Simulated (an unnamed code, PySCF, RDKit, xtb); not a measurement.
# CH5LiO2Si: from the formula to a structure, part 2 of 2

Task: start from the formula CH5LiO2Si, draw up candidate structures, narrow them down in stages, and characterise the one that lies lowest at 298.15 K.

xtb, the unnamed code and PySCF; isolated molecules. The steps go on from the part before.

### 12 The ranking

Energies in kcal/mol from c789a; G adds the thermal terms to the CCSD(T)/def2-SVP + MP2/def2-TZVPP - MP2/def2-SVP energy. The columns left of the relaxed level are at the tight-binding geometries.

```csv
label,SMILES,spin,GFN2-xTB,HF/STO-3G,r2SCAN-D4/def2-SVP,B3LYP-D3(BJ)/6-311G**,HF/def2-SVP,MP2/def2-SVP,CCSD(T)/def2-SVP + MP2/def2-TZVPP - MP2/def2-SVP,G,share at equilibrium,T1
c789a,[CH3][SiH]1[O][Li][OH]1 ‡,singlet,0.0,0.0,0.0,0.0,0.0,0.0,0.0,0.0,99.5 %,0.013
c789b,[Li][O][Si@H](C)O,singlet,3.5,10.7,5.0,5.5,3.3,5.1,4.2,3.1,0.5 %,0.013
c975a,[CH3][O]1[Li][O][SiH2]1 ‡,singlet,-2.4,11.9,22.4,22.4,18.4,21.3,23.6,23.5,< 0.1 %,0.013
```

‡ marks the bonded skeleton alone, with all bonds drawn single: no Lewis structure was assigned that passes a check against the bond lengths.

Lowest found: c789a, `[CH3][SiH]1[O][Li][OH]1` ‡, a singlet of point group C1. Bond lengths: Li2–O3 1.760 Å, Li2–O4 1.909 Å, C1–Si5 1.874 Å, O3–Si5 1.592 Å, O4–Si5 1.759 Å, Si5–H6 1.493 Å, C1–H7 1.094 Å, C1–H8 1.094 Å, C1–H9 1.095 Å, O4–H10 0.959 Å. Some angles: Li2–O3–Si5 93.3°, O3–Li2–O4 86.4°, Li2–O4–Si5 83.3°, C1–Si5–O3 119.1°, C1–Si5–O4 106.2°.

```xyz
10

C     0.0776    1.2775    0.6537
Li   -3.3415   -0.4821    0.6589
O    -2.1977   -0.1614    1.9578
O    -1.8189   -0.6053   -0.4867
Si   -0.9346   -0.2622    0.9940
H    -0.0015   -1.4082    1.2028
H     0.6235    1.5902    1.5486
H    -0.5700    2.1058    0.3522
H     0.8140    1.1087   -0.1395
H    -1.3962   -0.6018   -1.3470
```

‡ marks the bonded skeleton alone, with all bonds drawn single: no Lewis structure was assigned that passes a check against the bond lengths.

### 13 Density, orbitals and dipole (PBE0/def2-TZVPD)

input.yaml

```yaml
crystal:
  periodic: [false, false, false]
  atoms:
    - symbol: C
      position_ang: [0.077642, 1.277512, 0.653652]
    - symbol: Li
      position_ang: [-3.341463, -0.482132, 0.658924]
    - symbol: O
      position_ang: [-2.197671, -0.161413, 1.957837]
    - symbol: O
      position_ang: [-1.818938, -0.605343, -0.486712]
    - symbol: Si
      position_ang: [-0.934608, -0.262186, 0.994042]
    - symbol: H
      position_ang: [-0.001518, -1.408204, 1.202752]
    - symbol: H
      position_ang: [0.623514, 1.590246, 1.548623]
    - symbol: H
      position_ang: [-0.569965, 2.105841, 0.352151]
    - symbol: H
      position_ang: [0.814049, 1.108747, -0.139498]
    - symbol: H
      position_ang: [-1.396230, -0.601777, -1.346996]
basis:
  gaussian:
    orbitals: def2-TZVPD
hamiltonian:
  xc: pbe0
output: {forces: true, orbitals: {seedname: orbitals}}
```

Run with:

```sh
$ dft run input.yaml --threads 2 --pin off --max-ram 4350MiB --events-out events.jsonl --progress --plain --runs-dir runs
```

The program printed, shortened:

```text
Warning: RAYON_NUM_THREADS=2 ignored (pool sized by the plan → 2); use --threads N
Functional definition: PBE0
  name "PBE0"
[...]
1258 factors; their error is unknown
[...]
mean field -13292.32227653 eV, -488.4838338028 hartree, gradient 1.3e-5 eV, S^2 0.000000; 0 other end points of the search recorded, 0 dependent functions left out
[...]
reference -13292.32232093 eV, -488.4838354345 hartree; 22, 22 occupied and 200, 200 virtual orbitals, 1258 factors
[...]
Atom 5 at    -0.001518    -1.408204     1.202752 Å, force     0.003221    -0.029319     0.006462 eV/Å
Atom 6 at     0.623514     1.590246     1.548623 Å, force    -0.007192    -0.026504    -0.003297 eV/Å
Atom 7 at    -0.569965     2.105841     0.352151 Å, force     0.002381    -0.018250     0.014695 eV/Å
Atom 8 at     0.814049     1.108747    -0.139498 Å, force    -0.013875    -0.017802     0.026028 eV/Å
Atom 9 at    -1.396230    -0.601777    -1.346996 Å, force     0.001949    -0.008750     0.125424 eV/Å
Dipole moment:    -0.522707    -0.050106    -0.835266 e Å
```

It took 20 s on 2 threads of AMD EPYC (Zen 3), shared host; peak memory 0.58 GiB.

### 14 Frequencies after a tight-binding relaxation (GFN2-xTB)

start.xyz

```xyz
10
c789a
C      0.077642     1.277512     0.653652
Li    -3.341463    -0.482132     0.658924
O     -2.197671    -0.161413     1.957837
O     -1.818938    -0.605343    -0.486712
Si    -0.934608    -0.262186     0.994042
H     -0.001518    -1.408204     1.202752
H      0.623514     1.590246     1.548623
H     -0.569965     2.105841     0.352151
H      0.814049     1.108747    -0.139498
H     -1.396230    -0.601777    -1.346996
```

Run with:

```sh
$ xtb start.xyz --gfn 2 --ohess tight
```

The program printed, shortened:

```text
[...]
         ::                     SUMMARY                     ::
         :::::::::::::::::::::::::::::::::::::::::::::::::::::
         :: total energy             -14.961591985006 Eh    ::
         :: gradient norm              0.000142782552 Eh/a0 ::
         :: HOMO-LUMO gap              3.758109510864 eV    ::
         ::.................................................::
         :: SCC energy               -15.093151652916 Eh    ::
         :: -> isotropic ES            0.117704229750 Eh    ::
         :: -> anisotropic ES          0.007808469002 Eh    ::
         :: -> anisotropic XC         -0.001339196566 Eh    ::
         :: -> dispersion             -0.005348224380 Eh    ::
         :: repulsion energy           0.131559667910 Eh    ::
         :: add. restraining           0.000000000000 Eh    ::
         :: total charge              -0.000000000000 e     ::
         :::::::::::::::::::::::::::::::::::::::::::::::::::::
[...]
          | TOTAL ENERGY              -14.961591985006 Eh   |
          | TOTAL ENTHALPY            -14.889568933792 Eh   |
          | TOTAL FREE ENERGY         -14.928416627454 Eh   |
          | GRADIENT NORM               0.000142721249 Eh/α |
[...]
```

### 15 Electronic excitations (TD-CAM-B3LYP/def2-SVPD)

An in-house driver calls PySCF's response routines at TD-CAM-B3LYP/def2-SVPD; it has no typed input.

The program printed:

```text
coarse grid: 9056 points
cycle   1  E = -488.1015477905  dE =  3.852e-01  |g| = 1.138e+00  |ddm| = 3.472e+00
cycle   2  E = -487.6318023363  dE =  4.697e-01  |g| = 1.897e+00  |ddm| = 2.575e+00
cycle   3  E = -488.3597557040  dE = -7.280e-01  |g| = 1.912e-01  |ddm| = 1.634e+00
cycle   4  E = -488.3651691085  dE = -5.413e-03  |g| = 1.045e-01  |ddm| = 2.506e-01
cycle   5  E = -488.3671436428  dE = -1.975e-03  |g| = 1.550e-02  |ddm| = 9.140e-02
cycle   6  E = -488.3671979716  dE = -5.433e-05  |g| = 3.953e-03  |ddm| = 2.018e-02
cycle   7  E = -488.3672028638  dE = -4.892e-06  |g| = 5.931e-04  |ddm| = 6.989e-03
final grid: 83264 points
cycle   8  E = -488.4360430829  dE = -1.204e-04  |g| = 5.649e-03  |ddm| = 4.563e-02
cycle   9  E = -488.4360437117  dE = -6.288e-07  |g| = 5.833e-03  |ddm| = 1.035e-02
cycle  10  E = -488.4360498830  dE = -6.171e-06  |g| = 8.897e-04  |ddm| = 4.946e-03
cycle  11  E = -488.4360500309  dE = -1.478e-07  |g| = 3.198e-04  |ddm| = 9.485e-04
cycle  12  E = -488.4360500556  dE = -2.475e-08  |g| = 1.085e-04  |ddm| = 4.065e-04
cycle  13  E = -488.4360500582  dE = -2.580e-09  |g| = 4.444e-05  |ddm| = 1.318e-04
cycle  14  E = -488.4360500586  dE = -4.303e-10  |g| = 1.307e-05  |ddm| = 4.582e-05
converged SCF energy = -488.4360500586

Static polarisability (au): isotropic 52.234, principal 49.548 50.606 56.546

Singlet excitations
state   eV       nm        f      main configurations
  1   5.4774    226.4   0.01561   H->L 0.90
  2   6.0445    205.1   0.00672   H-1->L 0.90
  3   6.5041    190.6   0.00589   H->L+1 0.76
  4   6.8212    181.8   0.01760   H->L+2 0.86
  5   6.9771    177.7   0.03117   H->L+3 0.74
  6   7.0626    175.6   0.01151   H-2->L 0.66
  7   7.3042    169.7   0.01359   H-1->L+1 0.76
  8   7.3329    169.1   0.06370   H-3->L 0.77, H-1->L+2 0.10

Triplet excitations (Tamm-Dancoff, eV): 5.4309 5.9870 6.3992
```

The roots found:

```csv
excited state,energy (eV),strength
1,5.477,0.0156
2,6.045,0.0067
3,6.504,0.0059
4,6.821,0.0176
5,6.977,0.0312
6,7.063,0.0115
7,7.304,0.0136
8,7.333,0.0637
```

### 16 NMR shieldings (GIAO PBE0/pcSseg-1)

An in-house driver calls PySCF's response routines at GIAO PBE0/pcSseg-1; it has no typed input.

The program printed:

```text
coarse grid: 9056 points
cycle   1  E = -488.0459054934  dE =  4.071e-01  |g| = 1.191e+00  |ddm| = 2.684e+00
cycle   2  E = -487.1511206059  dE =  8.948e-01  |g| = 2.323e+00  |ddm| = 3.143e+00
cycle   3  E = -488.2905723029  dE = -1.139e+00  |g| = 3.696e-01  |ddm| = 2.606e+00
cycle   4  E = -488.3142374690  dE = -2.367e-02  |g| = 1.474e-01  |ddm| = 3.367e-01
cycle   5  E = -488.3177255079  dE = -3.488e-03  |g| = 2.774e-02  |ddm| = 9.044e-02
cycle   6  E = -488.3178878675  dE = -1.624e-04  |g| = 8.384e-03  |ddm| = 2.454e-02
cycle   7  E = -488.3179040944  dE = -1.623e-05  |g| = 8.926e-04  |ddm| = 7.087e-03
cycle   8  E = -488.3179042874  dE = -1.930e-07  |g| = 1.477e-04  |ddm| = 1.176e-03
final grid: 83264 points
cycle   9  E = -488.3506323808  dE = -1.570e-04  |g| = 7.667e-03  |ddm| = 2.228e-02
cycle  10  E = -488.3506202179  dE =  1.216e-05  |g| = 1.102e-02  |ddm| = 1.322e-02
cycle  11  E = -488.3506436341  dE = -2.342e-05  |g| = 1.909e-03  |ddm| = 8.868e-03
cycle  12  E = -488.3506442534  dE = -6.193e-07  |g| = 5.193e-04  |ddm| = 1.720e-03
cycle  13  E = -488.3506443133  dE = -5.992e-08  |g| = 1.041e-04  |ddm| = 4.275e-04
cycle  14  E = -488.3506443149  dE = -1.564e-09  |g| = 5.474e-05  |ddm| = 1.016e-04
cycle  15  E = -488.3506443154  dE = -5.156e-10  |g| = 7.900e-06  |ddm| = 3.594e-05
converged SCF energy = -488.3506443154

GIAO shielding tensors (ppm)
atom      isotropic    diamagn.    paramagn.     s11        s22        s33       span
  0 C      180.345     256.468     -76.124    172.106    175.254    193.674     21.568
  1 Li      89.903     100.281     -10.379     80.894     89.086     99.728     18.834
  2 O      213.240     387.890    -174.650    167.603    183.071    289.046    121.443
  3 O      292.864     389.016     -96.152    251.207    276.037    351.347    100.141
  4 Si     362.417     875.893    -513.475    308.428    343.861    434.963    126.535
  5 H       25.914      29.009      -3.095     22.569     23.660     31.513      8.944
  6 H       31.150      30.069       1.081     27.536     28.373     37.541     10.005
  7 H       31.511      30.758       0.753     27.922     29.209     37.402      9.480
  8 H       31.679      33.168      -1.489     28.084     29.347     37.606      9.523
  9 H       30.201      32.301      -2.100     22.437     24.103     44.062     21.625
```

Isotropic shieldings (absolute, not shifts):

```csv
atoms,shielding (ppm)
C1,180.3
Li2,89.9
O3,213.2
O4,292.9
Si5,362.4
H6,25.91
H7,31.15
H8,31.51
H9,31.68
H10,30.20
```

### 17 The cation at the same geometry (PBE0/def2-TZVPD)

input.yaml, as its differences from that of step 13:

```diff
@@ -26,4 +26,7 @@
     orbitals: def2-TZVPD
+total_charge: 1
+magnetization:
+  spin_polarized: true
+  initial_magnetization: 1
 hamiltonian:
-  xc: pbe0
-output: {forces: true, orbitals: {seedname: orbitals}}
+  xc: {name: PBE0}
```

Run with:

```sh
$ dft run input.yaml --threads 2 --pin off --max-ram 4350MiB --events-out events.jsonl --progress --plain --runs-dir runs
```

The program printed, shortened:

```text
Warning: RAYON_NUM_THREADS=2 ignored (pool sized by the plan → 2); use --threads N
[... 2 set-up lines as earlier in the session ...]
[...]
1258 factors; their error is unknown
[...]
mean field -13283.32801672 eV, -488.1533008512 hartree, gradient 4.0e-5 eV, S^2 0.760431; 2 other end points of the search recorded, 0 dependent functions left out
reference -13283.32805720 eV, -488.1533023390 hartree; 22, 21 occupied and 200, 201 virtual orbitals, 1258 factors
Total energy: -13283.32805720 eV, -488.1533023390 hartree
```

Wall time 42 s (2 threads of AMD EPYC (Zen 3), shared host); peak memory 0.71 GiB.

Difference from the parent: 8.99 eV.

### 18 The anion at the same geometry (PBE0/def2-TZVPD)

input.yaml

```yaml
crystal:
  periodic: [false, false, false]
  atoms:
    - {symbol: C, position_ang: [0.077642, 1.277512, 0.653652]}
    - {symbol: Li, position_ang: [-3.341463, -0.482132, 0.658924]}
    - {symbol: O, position_ang: [-2.197671, -0.161413, 1.957837]}
    - {symbol: O, position_ang: [-1.818938, -0.605343, -0.486712]}
    - {symbol: Si, position_ang: [-0.934608, -0.262186, 0.994042]}
    - {symbol: H, position_ang: [-0.001518, -1.408204, 1.202752]}
    - {symbol: H, position_ang: [0.623514, 1.590246, 1.548623]}
    - {symbol: H, position_ang: [-0.569965, 2.105841, 0.352151]}
    - {symbol: H, position_ang: [0.814049, 1.108747, -0.139498]}
    - {symbol: H, position_ang: [-1.396230, -0.601777, -1.346996]}
basis:
  gaussian: {orbitals: def2-TZVPD}
magnetization: {spin_polarized: true, initial_magnetization: 1}
total_charge: -1
scf: {lower_state_search: off}
hamiltonian: {xc: {name: PBE0}}
```

Run with:

```sh
$ dft run input.yaml --threads 2 --pin off --max-ram 4350MiB --events-out events.jsonl --progress --plain --runs-dir runs
```

The program printed, shortened:

```text
Warning: RAYON_NUM_THREADS=2 ignored (pool sized by the plan → 2); use --threads N
[... 2 set-up lines as earlier in the session ...]
[...]
1258 factors; their error is unknown
[...]
mean field -13292.31950509 eV, -488.4837319545 hartree, gradient 5.6e-6 eV, S^2 0.750043; 0 other end points of the search recorded, 0 dependent functions left out
reference -13292.31956500 eV, -488.4837341560 hartree; 23, 22 occupied and 199, 200 virtual orbitals, 1258 factors
Total energy: -13292.31956500 eV, -488.4837341560 hartree
Checks for a lower state left out: stability, starts, cluster_reference, orbital_swaps, neighbouring_geometries, increment
```

Run time: 22 s. Hardware: 2 threads of AMD EPYC (Zen 3), shared host; peak memory 0.64 GiB.

Parent less the species with the added electron: 0.00 eV. The extra electron isn't bound at this geometry, so the number measures the basis, not the molecule.

### 19 The triplet at the same geometry (PBE0/def2-TZVPD)

input.yaml

```yaml
crystal:
  periodic: [false, false, false]
  atoms:
    - symbol: C
      position_ang: [0.077642, 1.277512, 0.653652]
    - symbol: Li
      position_ang: [-3.341463, -0.482132, 0.658924]
    - symbol: O
      position_ang: [-2.197671, -0.161413, 1.957837]
    - symbol: O
      position_ang: [-1.818938, -0.605343, -0.486712]
    - symbol: Si
      position_ang: [-0.934608, -0.262186, 0.994042]
    - symbol: H
      position_ang: [-0.001518, -1.408204, 1.202752]
    - symbol: H
      position_ang: [0.623514, 1.590246, 1.548623]
    - symbol: H
      position_ang: [-0.569965, 2.105841, 0.352151]
    - symbol: H
      position_ang: [0.814049, 1.108747, -0.139498]
    - symbol: H
      position_ang: [-1.396230, -0.601777, -1.346996]
basis:
  gaussian: {orbitals: def2-TZVPD}
magnetization: {spin_polarized: true, initial_magnetization: 2}
hamiltonian: {xc: pbe0}
```

Run with:

```sh
$ dft run input.yaml --threads 2 --pin off --max-ram 4350MiB --events-out events.jsonl --progress --plain --runs-dir runs
```

The program printed, shortened:

```text
Warning: RAYON_NUM_THREADS=2 ignored (pool sized by the plan → 2); use --threads N
[... 2 set-up lines as earlier in the session ...]
[...]
1258 factors; their error is unknown
[...]
mean field -13286.96473287 eV, -488.2869477047 hartree, gradient 2.7e-5 eV, S^2 2.007199; 6 other end points of the search recorded, 0 dependent functions left out
reference -13286.96477964 eV, -488.2869494236 hartree; 23, 21 occupied and 199, 201 virtual orbitals, 1258 factors
Total energy: -13286.96477964 eV, -488.2869494236 hartree
```

It took 2 min on 2 threads of AMD EPYC (Zen 3), shared host; peak memory 0.96 GiB.

It lies 5.36 eV above the singlet.

### 20 Summary of results

The summary covers parts 1 to 2.

| quantity | value |
| --- | --- |
| lowest structure found | [CH3][SiH]1[O][Li][OH]1 ‡, singlet, C1 |
| next finalist | [Li][O][Si@H](C)O, singlet, 3.1 kcal/mol higher in G |
| share at equilibrium, among the finalists | 99.5 % |
| funnel | 46 starts, 40 minima at GFN2-xTB, 11 screening runs, 3 relaxed, 3 ranked |
| harmonic wavenumbers, lowest and highest (B3LYP-D3(BJ)/6-311G**) | 130 and 3903 cm⁻¹ |
| rotational constants, same geometry | 0.2284, 0.139, 0.1041 cm⁻¹ |
| dipole moment (PBE0/def2-TZVPD) | 4.74 D |
| HOMO energy (PBE0/def2-TZVPD) | -6.87 eV |
| LUMO energy (PBE0/def2-TZVPD) | -0.65 eV |
| HOMO–LUMO gap (PBE0/def2-TZVPD) | 6.22 eV |
| lowest excitation (TD-CAM-B3LYP/def2-SVPD) | 5.48 eV (f = 0.016) |
| strongest of the states computed, same level | 7.33 eV (f = 0.064) |
| lowest triplet excitation, same level, Tamm-Dancoff | 5.43 eV |
| vertical ionisation energy | 8.99 eV |
| vertical electron affinity | 0.00 eV (unbound: the value depends on the basis) |
| vertical triplet less singlet | +5.36 eV |

In words: The search ends on `[CH3][SiH]1[O][Li][OH]1` ‡. The next finalist is drawn with the same bonds, or is the same ion pair with the metal elsewhere. r2SCAN-D4/def2-SVP, B3LYP-D3(BJ)/6-311G**, HF/def2-SVP and MP2/def2-SVP already put its bonding pattern lowest among the structures in one piece; GFN2-xTB favours the singlet [CH3][O]1[Li][O][SiH2]1 ‡; HF/STO-3G favours the singlet [CH3][Si]1[OH][Li][OH]1 ‡ (c950, not a finalist). Lowest found is not proven lowest: the search is finite, and each finalist counts with one conformer. Patterns outside the rules of the enumeration were met only by chance. Bonds to the alkali or alkaline-earth atom are largely ionic, and its place along soft bends is ill-defined.

‡ marks the bonded skeleton alone, with all bonds drawn single: no Lewis structure was assigned that passes a check against the bond lengths.
